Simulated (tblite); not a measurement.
# C2H7NSi2 (SMILES C1=C[SiH2]N[SiH2]1): GFN1-xTB (GBe ε = 20.7, born kernel p16)

What is the vertical ionisation energy of C2H7NSi2 at GFN1-xTB (GBe ε = 20.7, born kernel p16)? Input form: a Python script.

Program for the calculation: tblite 0.8.0.

7 further runs of the same task are left out: 1 that didn't finish, 6 set aside as unsound or not needed.

## Step 1: The molecule

C2H7NSi2: 12 atoms, total charge 0, spin state singlet. SMILES: `C1=C[SiH2]N[SiH2]1`. Geometry: relaxed at GFN2-xTB. This is one conformer, not always the lowest.

Bond lengths: C1–C2 1.332 Å, C2–Si3 1.882 Å, Si3–N4 1.734 Å, C1–Si5 1.882 Å, N4–Si5 1.734 Å, C1–H6 1.083 Å, C2–H7 1.083 Å, Si3–H8 1.468 Å, Si3–H9 1.468 Å, N4–H10 1.004 Å, Si5–H11 1.468 Å, Si5–H12 1.468 Å. Some angles: C1–C2–Si3 115.9°, C2–C1–Si5 115.9°, C2–Si3–N4 95.1°, Si3–N4–Si5 118.1°, C1–Si5–N4 95.1°, C1–C2–H7 121.5°, Si3–C2–H7 122.6°, C2–C1–H6 121.5°, Si5–C1–H6 122.6°, C2–Si3–H8 113.6°.

## Step 2: Energy and one-electron properties at GFN1-xTB (GBe ε = 20.7, born kernel p16)

File script.py:

```python
import json
import numpy as np
from tblite.interface import Calculator

symbols = ["C", "C", "Si", "N", "Si", "H", "H", "H", "H", "H", "H", "H"]
numbers = np.array([6, 6, 14, 7, 14, 1, 1, 1, 1, 1, 1, 1])
positions = np.array([  # bohr
    [-2.685074, 0.595396, -0.166031],
    [-1.599596, 0.803115, 2.094629],
    [1.866917, 0.020182, 2.230349],
    [2.129381, -0.685914, -0.959490],
    [-0.558225, -0.444331, -2.820001],
    [-4.672197, 1.003766, -0.440646],
    [-2.662945, 1.388250, 3.743056],
    [2.444852, -2.184958, 3.811426],
    [3.465588, 2.177418, 2.927715],
    [3.783326, -1.242419, -1.702605],
    [-0.247044, 1.465067, -4.808049],
    [-1.264983, -2.895590, -3.910354],
])

calc = Calculator("GFN1-xTB", numbers, positions, charge=0, uhf=0)
calc.add("gbe-solvation", 20.7, "p16")
calc.add("bond-orders")
calc.add("molecular-multipoles")
sp = calc.singlepoint()

thr = 0.1
print(f"total energy: {sp.get('energy'):.8f} Eh")
eps = np.atleast_2d(sp.get("orbital-energies")) * 27.211386
occ = np.atleast_2d(sp.get("orbital-occupations"))
filled = occ.sum(axis=0) if eps.shape[0] == 1 else occ[0]
homo = np.nonzero(filled > 0.5)[0].max()
print(f"HOMO {eps[0, homo]:.4f} eV")
if homo + 1 < eps.shape[1]:
    print(f"LUMO {eps[0, homo + 1]:.4f} eV, gap {eps[0, homo + 1] - eps[0, homo]:.4f} eV")
mu = sp.get("dipole") * 2.541746
print(f"|mu|: {np.linalg.norm(mu):.4f} D, components " + " ".join(f"{c:.4f}" for c in mu))
q = sp.get("charges")
print("atom     charge    atomic energy/Eh")
for i, (s, e) in enumerate(zip(symbols, sp.get("energies"))):
    print(f"{s:<2}{i + 1:<3} {q[i]:9.4f} {e:14.6f}")
bo = sp.get("bond-orders")
bo = bo[..., 0] if bo.ndim == 3 else bo
print("Wiberg-Mayer bond orders above {}:".format(thr))
for i in range(len(symbols)):
    for k in range(i):
        if bo[i, k] > thr:
            print(f"  {symbols[k]}{k + 1}-{symbols[i]}{i + 1}  {bo[i, k]:.3f}")
print("traceless quadrupole (xx xy yy xz yz zz, e bohr^2):", np.round(sp.get("quadrupole"), 4))
out = {k: np.asarray(sp.get(k)).tolist() for k in ("energy", "gradient", "charges", "dipole", "orbital-energies", "orbital-occupations", "bond-orders", "energies", "quadrupole")}
out.update(symbols=symbols, positions=(positions * 0.529177210903).tolist())
json.dump(out, open("results.json", "w"))
```

Run with:

```
$ python script.py
```

Standard output:

```text
------------------------------------------------------------
  cycle        total energy    energy error   density error
------------------------------------------------------------
      1     -14.87374285281  -1.5058504E+01   5.7427009E-01
      2     -14.94242067354  -6.8677821E-02   3.1270751E-01
      3     -14.94304898046  -6.2830692E-04   7.4269807E-02
      4     -14.94309173680  -4.2756337E-05   6.2396682E-03
      5     -14.94310610411  -1.4367308E-05   1.7930362E-03
      6     -14.94311262762  -6.5235078E-06   2.1490705E-04
      7     -14.94311268466  -5.7042875E-08   1.2011494E-04
      8     -14.94311271232  -2.7657475E-08   9.7706535E-06
------------------------------------------------------------

 total:                                   0.006 sec
total energy: -14.94311271 Eh
HOMO -11.1361 eV
LUMO -7.4566 eV, gap 3.6794 eV
|mu|: 0.7656 D, components 0.6643 -0.2359 -0.2985
atom     charge    atomic energy/Eh
C 1     -0.0845      -2.100215
C 2     -0.0846      -2.100212
Si3      0.3140      -1.919756
N 4     -0.4377      -3.267850
Si5      0.3140      -1.919747
H 6      0.0190      -0.520028
H 7      0.0191      -0.520027
H 8     -0.0714      -0.531871
H 9     -0.0714      -0.531868
H 10     0.2263      -0.467810
H 11    -0.0714      -0.531856
H 12    -0.0714      -0.531872
Wiberg-Mayer bond orders above 0.1:
  C1-C2  1.787
  C1-Si3  0.111
  C2-Si3  1.024
  Si3-N4  1.204
  C1-Si5  1.024
  C2-Si5  0.111
  Si3-Si5  0.147
  N4-Si5  1.204
  C1-H6  0.959
  C2-H7  0.959
  Si3-H8  0.930
  Si3-H9  0.930
  N4-H10  0.885
  Si5-H11  0.930
  Si5-H12  0.930
traceless quadrupole (xx xy yy xz yz zz, e bohr^2): [ 3.9792 -4.505  -3.5138 -4.294   2.5089 -0.4654]
```

Run time: 0.16 s. Hardware: 1 thread of Arm Neoverse V1, shared host.

Atomic charges (e):

| atom | Mulliken |
| --- | --- |
| C1 | -0.085 |
| C2 | -0.085 |
| Si3 | +0.314 |
| N4 | -0.438 |
| Si5 | +0.314 |
| H6 | +0.019 |
| H7 | +0.019 |
| H8 | -0.071 |
| H9 | -0.071 |
| H10 | +0.226 |
| H11 | -0.071 |
| H12 | -0.071 |

## Step 3: The doublet cation

File job.py:

```python
import json
import numpy as np
from tblite.interface import Calculator

symbols = ["C", "C", "Si", "N", "Si", "H", "H", "H", "H", "H", "H", "H"]
numbers = np.array([6, 6, 14, 7, 14, 1, 1, 1, 1, 1, 1, 1])
positions = np.array([  # bohr
    [-2.685074, 0.595396, -0.166031],
    [-1.599596, 0.803115, 2.094629],
    [1.866917, 0.020182, 2.230349],
    [2.129381, -0.685914, -0.959490],
    [-0.558225, -0.444331, -2.820001],
    [-4.672197, 1.003766, -0.440646],
    [-2.662945, 1.388250, 3.743056],
    [2.444852, -2.184958, 3.811426],
    [3.465588, 2.177418, 2.927715],
    [3.783326, -1.242419, -1.702605],
    [-0.247044, 1.465067, -4.808049],
    [-1.264983, -2.895590, -3.910354],
])

xtb = Calculator("GFN1-xTB", numbers, positions, charge=1, uhf=1)
xtb.add("gbe-solvation", 20.7, "p16")
xtb.add("bond-orders")
xtb.add("molecular-multipoles")
res = xtb.singlepoint()

thr = 0.2
print(f"total energy: {res.get('energy') * 627.5095:.8f} kcal/mol")
eps = np.atleast_2d(res.get("orbital-energies")) * 27.211386
occ = np.atleast_2d(res.get("orbital-occupations"))
filled = occ.sum(axis=0) if eps.shape[0] == 1 else occ[0]
homo = np.nonzero(filled > 0.5)[0].max()
print("  MO   occupation   energy/eV")
for i in range(max(0, homo - 4), min(eps.shape[1], homo + 5)):
    print(f"{i + 1:4d} {filled[i]:10.4f} {eps[0, i]:12.4f}")
mu = res.get("dipole") * 2.541746
print(f"Dipole moment: {np.linalg.norm(mu):.4f} D, components " + " ".join(f"{c:.4f}" for c in mu))
q = res.get("charges")
print("atom     charge    atomic energy/Eh")
for i, (s, e) in enumerate(zip(symbols, res.get("energies"))):
    print(f"{s:<2}{i + 1:<3} {q[i]:9.4f} {e:14.6f}")
bo = res.get("bond-orders")
bo = bo[..., 0] if bo.ndim == 3 else bo
print("Wiberg-Mayer bond orders above {}:".format(thr))
for i in range(len(symbols)):
    for k in range(i):
        if bo[i, k] > thr:
            print(f"  {symbols[k]}{k + 1}-{symbols[i]}{i + 1}  {bo[i, k]:.3f}")
print("traceless quadrupole (xx xy yy xz yz zz, e bohr^2):", np.round(res.get("quadrupole"), 4))
out = {k: np.asarray(res.get(k)).tolist() for k in ("energy", "gradient", "charges", "dipole", "orbital-energies", "orbital-occupations", "bond-orders", "energies", "quadrupole")}
out.update(symbols=symbols, positions=(positions * 0.529177210903).tolist())
json.dump(out, open("results.json", "w"))
```

Run with:

```
$ python job.py
```

Standard output:

```text
------------------------------------------------------------
  cycle        total energy    energy error   density error
------------------------------------------------------------
      1     -14.36902756031  -1.4553789E+01   5.8991842E-01
      2     -14.47812378300  -1.0909622E-01   3.0232089E-01
      3     -14.47321159485   4.9121881E-03   1.9085108E-01
      4     -14.50858262766  -3.5371033E-02   4.3169356E-02
      5     -14.47353545910   3.5047169E-02   9.9858351E-02
      6     -14.50837988190  -3.4844423E-02   3.3116658E-02
      7     -14.50975621006  -1.3763282E-03   2.7030347E-02
      8     -14.51094126301  -1.1850530E-03   1.9090188E-02
      9     -14.51143470420  -4.9344119E-04   1.5174924E-02
     10     -14.51220782527  -7.7312107E-04   3.8497647E-03
     11     -14.51220522277   2.6024922E-06   3.7609017E-03
     12     -14.51225336496  -4.8142187E-05   1.3552294E-03
     13     -14.51225961575  -6.2507925E-06   4.9791047E-04
     14     -14.51226056200  -9.4624504E-07   5.9300710E-05
     15     -14.51226056756  -5.5605387E-09   4.4431613E-05
     16     -14.51226057519  -7.6327940E-09   6.3153172E-06
------------------------------------------------------------

 total:                                   0.009 sec
total energy: -9106.58137741 kcal/mol
  MO   occupation   energy/eV
  10     2.0000     -13.2758
  11     2.0000     -13.1963
  12     2.0000     -13.1801
  13     1.7674     -12.3843
  14     1.2326     -12.3225
  15     0.0000      -8.9520
  16     0.0000      -6.0830
  17     0.0000      -6.0183
  18     0.0000      -5.1480
Dipole moment: 0.5020 D, components -0.4428 0.1257 0.2004
atom     charge    atomic energy/Eh
C 1     -0.0057      -2.063178
C 2     -0.0057      -2.063163
Si3      0.4837      -1.850134
N 4     -0.3974      -3.257301
Si5      0.4837      -1.850135
H 6      0.1026      -0.483141
H 7      0.1026      -0.483146
H 8     -0.0066      -0.503626
H 9     -0.0065      -0.503586
H 10     0.2623      -0.447640
H 11    -0.0066      -0.503638
H 12    -0.0065      -0.503573
Wiberg-Mayer bond orders above 0.2:
  C1-Si3  0.809
  C2-Si5  0.875
  Si3-H6  0.875
traceless quadrupole (xx xy yy xz yz zz, e bohr^2): [ 4.9905 -6.4403 -8.2726 -0.0201  5.2463  3.2821]
```

Run time: 0.16 s. Hardware: 1 thread of Arm Neoverse V1, shared host.

Atomic charges (e):

| atom | Mulliken |
| --- | --- |
| C1 | -0.006 |
| C2 | -0.006 |
| Si3 | +0.484 |
| N4 | -0.397 |
| Si5 | +0.484 |
| H6 | +0.103 |
| H7 | +0.103 |
| H8 | -0.007 |
| H9 | -0.006 |
| H10 | +0.262 |
| H11 | -0.007 |
| H12 | -0.006 |

## Step 4: Outcome

Level: GFN1-xTB (GBe ε = 20.7, born kernel p16).

| quantity | value |
| --- | --- |
| singlet C2H7NSi2: total energy | -14.94311 Eh |
| singlet C2H7NSi2: dipole moment | 0.77 D |
| singlet C2H7NSi2: HOMO energy | -11.14 eV |
| singlet C2H7NSi2: LUMO energy | -7.46 eV |
| singlet C2H7NSi2: HOMO–LUMO gap | 3.68 eV |
| singlet C2H7NSi2: largest force on an atom | 1.689 eV/Å |
| doublet cation: total energy | -14.51226 Eh |
| doublet cation: HOMO energy (as the program lists it) | -12.32 eV |
| doublet cation: LUMO energy (as the program lists it) | -8.95 eV |
| doublet cation: largest force on an atom | 1.251 eV/Å |
| vertical ionisation energy (to the doublet cation) | 11.724 eV |

In words: The vertical ionisation energy comes to 11.72 eV (1131 kJ/mol). The largest force (singlet C2H7NSi2) is 1.69 eV/Å: the shape isn't a stationary point for this species at this level. The continuum is in equilibrium with both charges, so this lies below a true vertical value in solution, where the slow polarisation stays frozen. xTB total energies overstate such differences by several eV unless an empirical shift is taken off; none is applied here. Mulliken charges (doublet cation) run from -0.40 on N4 to +0.48 on Si5.
